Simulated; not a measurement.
# AsH: rigid scan of one bond length in Python

How does the energy of AsH change as one bond is stretched? Wanted for AsH: a rigid scan of one bond length.

Program: an electronic-structure code, driven from Python. Level of theory: B3LYP/def2-SVP. These are calculated values, not measurements.

**1. The system**

Bond lengths: As1–H2 1.564 Å.

The script holds or builds the structure itself.

**2. The code**

scan_ash.py reads:

```python
import logging
import sys

import dft as az
from ase.data import atomic_masses, atomic_numbers
import numpy as np

logging.basicConfig(stream=sys.stdout, format="%(name)s: %(message)s")
log = logging.getLogger("run")
log.setLevel(logging.INFO)

BASIS_SET = "def2-SVP"
XC = "b3lyp"


def main() -> None:
    system = (
        az.Crystal.molecule()
        .atom("As", [0.7819, 0.0, 0.0])
        .atom("H", [-0.7819, 0.0, 0.0])
    )

    symbols = [site.symbol for site in system.cartesian_sites]
    start = np.array([site.position_ang for site in system.cartesian_sites])
    axis = (start[1] - start[0]) / np.linalg.norm(start[1] - start[0])
    moving = [1]
    lengths, energies = [1.376, 1.439, 1.501, 1.564, 1.626, 1.689, 1.751, 1.845], []
    for length in lengths:
        xyz = start.copy()
        xyz[moving] += (length - np.linalg.norm(start[1] - start[0])) * axis
        point = az.Crystal.molecule()
        for symbol, place in zip(symbols, xyz):
            point = point.atom(symbol, place.tolist())
        setup = point.calculation()
        setup = setup.basis(gaussian=BASIS_SET)
        setup = setup.functional(XC)
        setup = setup.spin("collinear", total=2)
        r = setup.run().report
        energies.append(r["free_energy_ev"])
        log.info(f"r = {length:6.3f} A  E = {energies[-1]:.5f} eV  <S^2> = {abs(r['mean_field']['state']['spin_squared']):.3f}")

    fit = np.polynomial.Polynomial.fit(lengths, np.array(energies) - min(energies), 4).convert()
    roots = [r.real for r in fit.deriv().roots() if abs(r.imag) < 1e-9 and fit.deriv(2)(r.real) > 0]
    r_e = min(roots, key=lambda r: abs(r - lengths[int(np.argmin(energies))]))
    log.info(f"minimum of the fit at {r_e:.4f} A, force constant {fit.deriv(2)(r_e):.2f} eV/A^2")
    m1, m2 = (atomic_masses[atomic_numbers[s]] for s in symbols)
    mu = m1 * m2 / (m1 + m2)
    log.info(f"harmonic wavenumber {521.4709 * np.sqrt(fit.deriv(2)(r_e) / mu):.0f} 1/cm, rotational constant {16.857629 / (mu * r_e ** 2):.4f} 1/cm")


if __name__ == "__main__":
    main()
```

**3. Launch**

Command:

```sh
$ python scan_ash.py
```

Output:

```text
run: r =  1.376 A  E = -60849.40129 eV  <S^2> = 2.003
run: r =  1.439 A  E = -60849.59614 eV  <S^2> = 2.003
run: r =  1.501 A  E = -60849.68437 eV  <S^2> = 2.004
run: r =  1.564 A  E = -60849.69435 eV  <S^2> = 2.004
run: r =  1.626 A  E = -60849.64517 eV  <S^2> = 2.004
run: r =  1.689 A  E = -60849.55066 eV  <S^2> = 2.005
run: r =  1.751 A  E = -60849.42556 eV  <S^2> = 2.005
run: r =  1.845 A  E = -60849.19489 eV  <S^2> = 2.007
run: minimum of the fit at 1.5409 A, force constant 16.99 eV/A^2
run: harmonic wavenumber 2155 1/cm, rotational constant 7.1386 1/cm
```

Run time: 5.6 s. Hardware: 1 thread of Arm Neoverse V2, shared host; peak memory 0.16 GiB.

**4. The engine's runs**

From the records of these 8 runs:

```csv
run,distance (Å),energy from run 4 (eV),<S²>,SCF cycles,CPU time (s)
1,1.38,0.2931,2.00,14,0.57
2,1.44,0.0982,2.00,14,0.57
3,1.50,0.0100,2.00,14,0.62
4,1.56,0.0000,2.00,16,0.65
5,1.63,0.0492,2.00,16,0.65
6,1.69,0.1437,2.00,16,0.66
7,1.75,0.2688,2.01,16,0.67
8,1.84,0.4995,2.01,17,0.67
```

**5. Outcome**

| quantity | value |
| --- | --- |
| bond length at the fit's minimum | 1.5409 Å |
| runs compared | 8 |
| range of energy | 0.499 eV |
| lowest point, distance (Å) | 1.56 |

In words: The lowest point is at 1.564 Å. At the shortest distance (1.38 Å) the energy is 0.29 eV higher, at the longest (1.84 Å) 0.50 eV. The basis set is modest, and single-reference methods fail as a bond breaks. The species is open-shell (spin multiplicity 3). b3lyp holds the VWN-RPA fit, as in Gaussian; the form of ORCA and Turbomole is b3lyp5. The spin state was assumed, and another may lie lower.
